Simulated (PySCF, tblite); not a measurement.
**C2H7BrO2Si2: geometry, infrared bands and NMR shifts**

Wanted: the infrared bands and NMR shifts of C2H7BrO2Si2 (`O=CCO[SiH2][SiH2]Br`), by calculation.

Computed with tblite 0.8.0 and PySCF 2.14.0, with density-fitted response routines of our own, on a single molecule in the gas phase. Atoms are numbered from 0 throughout.

## 1. Starting geometry

14 atoms, charge 0, multiplicity 1; geometry from: force field or distance geometry start.

Bonds of the start (Å): O0–C1 1.21, C1–C2 1.48, C2–O3 1.40, O3–Si4 1.71, Si4–Si5 2.24, Si5–Br6 2.25, C1–H7 1.11, C2–H8 1.10, C2–H9 1.13, Si4–H10 1.49, Si4–H11 1.45, Si5–H12 1.50, Si5–H13 1.46.

## 2. Relaxing the molecule with GFN2-xTB

Job settings and geometry (Å):

```
{"job": {"kind": "relax", "xc": "GFN2-xTB", "basis": "xTB"}, "charge": 0, "multiplicity": 1}
O      2.729100    -1.400700    -1.034300
C      2.670200    -0.813700     0.025600
C      1.525900     0.019200     0.460000
O      0.518800     0.066200    -0.514300
Si    -0.822800     1.014800    -0.041100
Si    -2.405200    -0.418200     0.627300
Br    -4.281100     0.704500     1.148800
H      3.544700    -0.937700     0.693600
H      1.830300     1.013200     0.830000
H      1.050500    -0.512600     1.341900
H     -1.295700     1.713700    -1.264400
H     -0.519700     2.034300     0.940600
H     -1.852500    -1.159200     1.806800
H     -2.693300    -1.324300    -0.482500
```

Command:

```console
$ OMP_NUM_THREADS=1 python probes_run.py task.json out
```

This one command runs all jobs of the session in turn.

Log:

```text
step      E/eV     max force
  0    -641.23828    2.213
  1    -641.39358    2.398
  2    -641.48194    1.034
  3    -641.53581    0.674
  4    -641.63187    0.518
  5    -641.66658    0.572
  6    -641.70058    0.471
  7    -641.72121    0.304
  8    -641.73627    0.314
  9    -641.74484    0.244
 10    -641.75080    0.173
 11    -641.75719    0.244
 12    -641.76437    0.244
 13    -641.77032    0.216
 14    -641.77480    0.176
 15    -641.77867    0.186
 16    -641.78225    0.187
 17    -641.78475    0.105
 18    -641.78628    0.095
 19    -641.78786    0.129
 20    -641.79047    0.186
 21    -641.79447    0.212
 22    -641.79910    0.169
 23    -641.80278    0.142
 24    -641.80541    0.124
 25    -641.80743    0.147
 26    -641.80887    0.106
 27    -641.80973    0.071
 28    -641.81028    0.055
 29    -641.81085    0.067
 30    -641.81156    0.068
 31    -641.81240    0.080
 32    -641.81328    0.085
 33    -641.81409    0.078
 34    -641.81468    0.058
 35    -641.81499    0.045
 36    -641.81517    0.040
 37    -641.81542    0.042
 38    -641.81577    0.053
 39    -641.81613    0.052
 40    -641.81637    0.032
 41    -641.81652    0.030
 42    -641.81664    0.030
 43    -641.81678    0.035
 44    -641.81691    0.025
 45    -641.81698    0.019
 46    -641.81703    0.018
 47    -641.81708    0.021
 48    -641.81716    0.024
 49    -641.81727    0.028
 50    -641.81739    0.030
 51    -641.81750    0.025
 52    -641.81759    0.023
 53    -641.81767    0.030
 54    -641.81776    0.030
 55    -641.81786    0.025
 56    -641.81795    0.026
 57    -641.81806    0.030
 58    -641.81818    0.027
 59    -641.81833    0.032
 60    -641.81847    0.031
 61    -641.81861    0.028
 62    -641.81878    0.035
 63    -641.81906    0.047
 64    -641.81947    0.057
 65    -641.81991    0.052
 66    -641.82023    0.051
 67    -641.82052    0.051
 68    -641.82086    0.051
 69    -641.82134    0.061
 70    -641.82187    0.054
 71    -641.82227    0.040
 72    -641.82253    0.037
 73    -641.82281    0.046
 74    -641.82326    0.059
 75    -641.82409    0.075
 76    -641.82508    0.070
 77    -641.82581    0.088
 78    -641.82626    0.055
 79    -641.82660    0.031
 80    -641.82685    0.048
 81    -641.82700    0.050
 82    -641.82721    0.034
 83    -641.82736    0.026
 84    -641.82749    0.030
 85    -641.82761    0.028
 86    -641.82774    0.039
 87    -641.82789    0.038
 88    -641.82806    0.027
 89    -641.82822    0.025
 90    -641.82839    0.031
 91    -641.82872    0.044
 92    -641.82546    0.399
 93    -641.82968    0.082
 94    -641.83098    0.076
 95    -641.80700    0.668
 96    -641.83016    0.097
 97    -641.82840    0.134
 98    -641.83436    0.236
 99    -641.82862    1.076
100    -641.83878    0.262
101    -641.84292    0.338
102    -641.82869    0.528
103    -641.84269    0.417
104    -641.85405    0.909
105    -641.86204    1.569
106    -641.87994    1.139
107    -641.89322    0.743
108    -641.89944    0.788
109    -641.91709    0.720
110    -641.92661    0.559
111    -641.93356    1.043
112    -641.93465    0.608
113    -641.95028    0.514
114    -641.95999    0.689
115    -641.98007    1.111
116    -642.00322    1.024
117    -642.02299    0.773
118    -642.03767    0.239
119    -642.04359    0.361
120    -642.05559    0.325
121    -642.06455    0.322
122    -642.07472    0.448
123    -642.08019    0.382
124    -642.08461    0.409
125    -642.08785    0.317
126    -642.08991    0.296
127    -642.09322    0.249
128    -642.09835    0.214
129    -642.10592    0.274
130    -642.11565    0.316
131    -642.12503    0.274
132    -642.13121    0.240
133    -642.13353    0.259
134    -642.13509    0.095
135    -642.13592    0.080
136    -642.13737    0.086
137    -642.13867    0.092
138    -642.14051    0.131
139    -642.14259    0.180
140    -642.14487    0.134
141    -642.14627    0.077
142    -642.14688    0.046
143    -642.14723    0.039
144    -642.14764    0.059
145    -642.14833    0.088
146    -642.14924    0.098
147    -642.15030    0.079
148    -642.15128    0.078
149    -642.15237    0.095
150    -642.15353    0.093
151    -642.15535    0.106
152    -642.15736    0.116
153    -642.15987    0.131
154    -642.16238    0.131
155    -642.16463    0.114
156    -642.16577    0.153
157    -642.16718    0.066
158    -642.16792    0.058
159    -642.16861    0.055
160    -642.16919    0.045
161    -642.16969    0.056
162    -642.17014    0.059
163    -642.17071    0.063
164    -642.17134    0.068
165    -642.17182    0.051
166    -642.17204    0.028
167    -642.17212    0.018
168    -642.17215    0.015
169    -642.17217    0.012
170    -642.17221    0.013
171    -642.17225    0.017
172    -642.17233    0.023
173    -642.17243    0.028
174    -642.17253    0.021
175    -642.17260    0.023
176    -642.17266    0.021
177    -642.17271    0.014
178    -642.17274    0.012
179    -642.17275    0.010
180    -642.17277    0.008
```

Hardware: 1 thread of Arm Neoverse N1, shared host.

Relaxation path: (not every step is listed)

| step | energy from step 0 (eV) | largest force (eV/Å) |
| --- | --- | --- |
| 0 | 0.0000 | 2.2128 |
| 1 | -0.1553 | 2.3979 |
| 2 | -0.2437 | 1.0339 |
| 3 | -0.2975 | 0.6744 |
| 4 | -0.3936 | 0.5180 |
| 5 | -0.4283 | 0.5723 |
| 6 | -0.4623 | 0.4714 |
| 7 | -0.4829 | 0.3041 |
| 8 | -0.4980 | 0.3140 |
| 24 | -0.5671 | 0.1237 |
| 40 | -0.5781 | 0.0322 |
| 56 | -0.5797 | 0.0261 |
| 72 | -0.5842 | 0.0369 |
| 88 | -0.5898 | 0.0271 |
| 104 | -0.6158 | 0.9087 |
| 120 | -0.8173 | 0.3252 |
| 136 | -0.8991 | 0.0862 |
| 152 | -0.9191 | 0.1160 |
| 168 | -0.9339 | 0.0146 |
| 175 | -0.9343 | 0.0230 |
| 176 | -0.9344 | 0.0211 |
| 177 | -0.9344 | 0.0144 |
| 178 | -0.9345 | 0.0117 |
| 179 | -0.9345 | 0.0099 |
| 180 | -0.9345 | 0.0077 |

Close pairs (by a distance rule), those that changed most:

| bond | before (Å) | after (Å) | change (Å) |
| --- | --- | --- | --- |
| O3–Si4 | 1.710 | 1.638 | -0.072 |
| Si4–Si5 | 2.237 | 2.297 | +0.060 |
| C2–H9 | 1.134 | 1.101 | -0.034 |
| Si5–H12 | 1.499 | 1.468 | -0.031 |
| C2–O3 | 1.402 | 1.372 | -0.030 |
| Si4–H10 | 1.486 | 1.467 | -0.019 |
| C1–C2 | 1.480 | 1.497 | +0.016 |
| Si4–H11 | 1.447 | 1.463 | +0.015 |

The final coordinates are the input of the step that follows.

## 3. Vibrational analysis with GFN2-xTB

Job settings and geometry (Å):

```
{"job": {"kind": "ir", "xc": "GFN2-xTB", "basis": "xTB"}, "charge": 0, "multiplicity": 1}
O      0.831279    -1.215146    -0.369828
C      1.740037    -0.842083     0.318342
C      1.746200     0.474006     1.031377
O      0.596394     1.203432     0.866120
Si    -0.627499     1.058314    -0.212169
Si    -2.004666    -0.737840     0.178948
Br    -4.105653    -0.023658     0.460178
H      2.647772    -1.449137     0.470938
H      2.613885     1.045508     0.662892
H      1.915191     0.287861     2.102791
H     -0.148044     1.064603    -1.598668
H     -1.231629     2.349662     0.114374
H     -1.794339    -1.507749     1.410787
H     -2.179607    -1.708243    -0.898199
```

Log:

```text
mode    cm-1     km/mol
  1      25.5      1.77
  2      53.5     10.77
  3      58.7      4.80
  4     102.6      3.62
  5     137.7     15.50
  6     167.5     24.72
  7     207.2      2.26
  8     328.4     18.09
  9     367.3     30.88
 10     391.3     21.92
 11     469.2     50.02
 12     499.5      6.72
 13     628.7     11.85
 14     642.5     62.43
 15     682.1     48.16
 16     701.9    788.82
 17     717.1    150.11
 18     769.3     17.72
 19     779.0    317.28
 20     791.9    186.14
 21     818.7     49.51
 22     932.0     31.96
 23     997.7      1.71
 24    1176.5      5.72
 25    1195.4    133.90
 26    1280.0      5.68
 27    1327.0     16.69
 28    1414.4     23.41
 29    1777.3    277.68
 30    2198.2    136.99
 31    2212.2    460.64
 32    2262.8    125.34
 33    2280.9    281.94
 34    2819.5    106.55
 35    2839.7     20.39
 36    2881.6     28.75
```

Which atoms move in the most intense modes:

| cm⁻¹ | km/mol | atoms |
| --- | --- | --- |
| 702 | 788.8 | H13 29 %, H12 25 %, H11 14 %, H10 13 % |
| 717 | 150.1 | O3 32 %, Si4 17 %, H10 14 % |
| 779 | 317.3 | H11 28 %, H13 19 %, H12 17 %, H10 12 % |
| 792 | 186.1 | H11 47 %, H10 36 % |
| 1777 | 277.7 | C1 59 %, O0 39 % |
| 2198 | 137.0 | H10 71 %, H12 22 % |
| 2212 | 460.6 | H12 71 %, H10 23 % |
| 2281 | 281.9 | H13 89 % |

## 4. Shielding tensors: PBE0/pcSseg-1

Settings changed since step 3:

```diff
@@ -1,2 +1,2 @@
-{"job": {"kind": "ir", "xc": "GFN2-xTB", "basis": "xTB"}, "charge": 0, "multiplicity": 1}
+{"job": {"kind": "nmr", "xc": "PBE0", "basis": "pcSseg-1"}, "charge": 0, "multiplicity": 1}
 O      0.831279    -1.215146    -0.369828
```

Method: GIAO PBE0/pcSseg-1 NMR shielding, non-relativistic, gas phase.

Log:

```text
coarse grid: 58184 points
cycle   1  E = -3382.7718454442  dE = -2.701e-01  |g| = 1.149e+00  |ddm| = 3.485e+00
cycle   2  E = -3382.3207656530  dE =  4.511e-01  |g| = 1.833e+00  |ddm| = 2.071e+00
cycle   3  E = -3382.9249510797  dE = -6.042e-01  |g| = 3.361e-01  |ddm| = 1.649e+00
cycle   4  E = -3382.9415248367  dE = -1.657e-02  |g| = 1.401e-01  |ddm| = 2.955e-01
cycle   5  E = -3382.9449121069  dE = -3.387e-03  |g| = 3.610e-02  |ddm| = 1.314e-01
cycle   6  E = -3382.9451101168  dE = -1.980e-04  |g| = 5.009e-03  |ddm| = 2.945e-02
cycle   7  E = -3382.9451152368  dE = -5.120e-06  |g| = 1.884e-03  |ddm| = 7.296e-03
final grid: 119368 points
cycle   8  E = -3382.9450850435  dE =  5.589e-07  |g| = 2.511e-03  |ddm| = 4.912e-03
cycle   9  E = -3382.9450829689  dE =  2.075e-06  |g| = 4.100e-03  |ddm| = 6.161e-03
cycle  10  E = -3382.9450864679  dE = -3.499e-06  |g| = 7.135e-04  |ddm| = 3.605e-03
cycle  11  E = -3382.9450865723  dE = -1.044e-07  |g| = 3.540e-05  |ddm| = 5.835e-04
cycle  12  E = -3382.9450865725  dE = -2.133e-10  |g| = 6.956e-06  |ddm| = 3.928e-05
converged SCF energy = -3382.9450865725

GIAO shielding tensors (ppm)
atom      isotropic    diamagn.    paramagn.     s11        s22        s33       span
  0 O     -291.125     404.516    -695.641   -850.092   -413.460    390.177   1240.269
  1 C      -26.432     250.902    -277.335   -129.457    -42.816     92.977    222.434
  2 C      111.946     247.958    -136.012     78.268    104.531    153.038     74.770
  3 O      343.575     397.110     -53.535    281.665    373.076    375.985     94.320
  4 Si     371.116     879.061    -507.945    317.836    354.971    440.542    122.706
  5 Si     399.693     877.372    -477.679    365.755    384.249    449.074     83.319
  6 Br    2863.684    3123.489    -259.806   2776.770   2853.168   2961.114    184.344
  7 H       21.849      27.392      -5.544     20.306     21.094     24.146      3.840
  8 H       26.917      27.937      -1.020     22.571     25.162     33.018     10.448
  9 H       26.903      28.155      -1.252     22.711     25.374     32.624      9.913
 10 H       26.171      29.920      -3.748     23.260     25.099     30.155      6.894
 11 H       26.400      29.273      -2.873     22.022     26.781     30.396      8.374
 12 H       26.574      28.874      -2.301     21.445     26.287     31.989     10.543
 13 H       26.237      28.400      -2.163     20.987     25.302     32.421     11.434
```

Run time: 61 s. Hardware: 1 thread of Arm Neoverse N1, shared host; peak memory 0.79 GiB.

The references, computed at this level on geometries of the same kind, shield at (ppm): ¹H TMS 31.72, ¹³C TMS 186.9, ²⁹Si TMS 349.2, ¹⁷O H2O 336.1, ⁷⁹Br HBr 2622. Their shielding less the atom's gives the shift. The references are single molecules in the gas phase, so shifts against H2O, NH3, PH3, H3PO4 or CFCl3 are not on the usual liquid scales and can be off by tens of ppm. Atoms listed in one row are averaged.

| atoms | environment | σ (ppm) | δ (ppm) | δ scaled to CDCl3 |
| --- | --- | --- | --- | --- |
| C1 | aldehyde carbonyl carbon | -26.4 | 213.4 | 206.3 |
| C2 | sp3 CH2 bonded to O, α to a carbonyl | 111.9 | 75.0 | 71.3 |
| H7 | hydrogen on an aldehyde carbonyl carbon | 21.85 | 9.87 | 9.41 |
| H10, H11 | hydrogen on a silicon bonded to O, Si | 26.29 | 5.43 | – |
| H12, H13 | hydrogen on a silicon bonded to Br, Si | 26.41 | 5.31 | – |
| H8, H9 | hydrogen on an sp3 CH2 bonded to O, α to a carbonyl | 26.91 | 4.81 | 4.64 |
| O0 | aldehyde oxygen | -291.1 | 627.2 | – |
| O3 | oxygen bonded to C, Si | 343.6 | -7.5 | – |
| Si4 | silicon bonded to O, Si, 2 H | 371.1 | -22.0 | – |
| Si5 | silicon bonded to Br, Si, 2 H | 399.7 | -50.5 | – |
| Br6 | bromine bonded to Si | 2864 | -242 | – |

The scaled column applies a straight-line fit of computed shieldings to shifts measured in CDCl3, with any fitted terms for Cl, Br or S neighbours (root-mean-square error 0.16 ppm for H, 1.9 ppm for C).

The run also stored atomic charges by several schemes (e):

| atoms | Mulliken | IAO | Hirshfeld | ESP fit |
| --- | --- | --- | --- | --- |
| O0 | -0.38 | -0.37 | -0.16 | -0.41 |
| C1 | 0.21 | 0.26 | 0.16 | 0.50 |
| C2 | 0.09 | -0.10 | 0.01 | -0.06 |
| O3 | -0.63 | -0.62 | -0.22 | -0.37 |
| Si4 | 0.58 | 0.73 | 0.29 | 0.61 |
| Si5 | 0.40 | 0.40 | 0.21 | -0.03 |
| Br6 | -0.41 | -0.30 | -0.16 | -0.18 |

Mayer bond orders: O0–C1 1.92, C1–C2 1.00, C2–O3 0.94, O3–Si4 0.88, Si4–Si5 0.86, Si5–Br6 0.86.

## 5. Summary of results

| quantity | value |
| --- | --- |
| strongest single infrared mode (GFN2-xTB) | 702 cm⁻¹, 789 km/mol |
| zero-point energy (GFN2-xTB) | 52.8 kcal/mol |
| ¹³C shifts against TMS (PBE0/pcSseg-1) | 213.4, 75.0 ppm |
| ¹H shifts against TMS (PBE0/pcSseg-1, means over atoms taken as alike) | 9.87, 5.43, 5.31, 4.81 ppm |
| ¹⁷O shifts against H2O (PBE0/pcSseg-1) | 627.2, -7.5 ppm |
| ²⁹Si shifts against TMS (PBE0/pcSseg-1) | -22.0, -50.5 ppm |
| ⁷⁹Br shifts against HBr (PBE0/pcSseg-1) | -242 ppm |

What this shows: The optimisation took 180 steps and gained 0.934 eV; among the close pairs (by a distance rule), O3–Si4 changed most, from 1.710 to 1.638 Å. All 36 modes are real, so the xTB geometry is a minimum. The strongest single mode, at 702 cm⁻¹, is carried by H13, H12, H11, H10. GFN2-xTB is a fitted tight-binding method: band positions and strengths are rough. Its intensities can rank the bands wrongly. C1 (aldehyde carbonyl carbon) lies farthest downfield among carbon, at 213.4 ppm; low-lying n→π* states of the double bond to the heteroatom give a large paramagnetic term (-277 ppm). The most deshielded hydrogen is H7 (hydrogen on an aldehyde carbonyl carbon), at 9.87 ppm: deshielded by the polar, anisotropic C=O bond. At PBE0/pcSseg-1: The widest tensor belongs to O0: span 1240 ppm, with a paramagnetic part of -696 ppm. Spin-orbit coupling is left out, which matters for shieldings and couplings at and beside the heavy atoms.
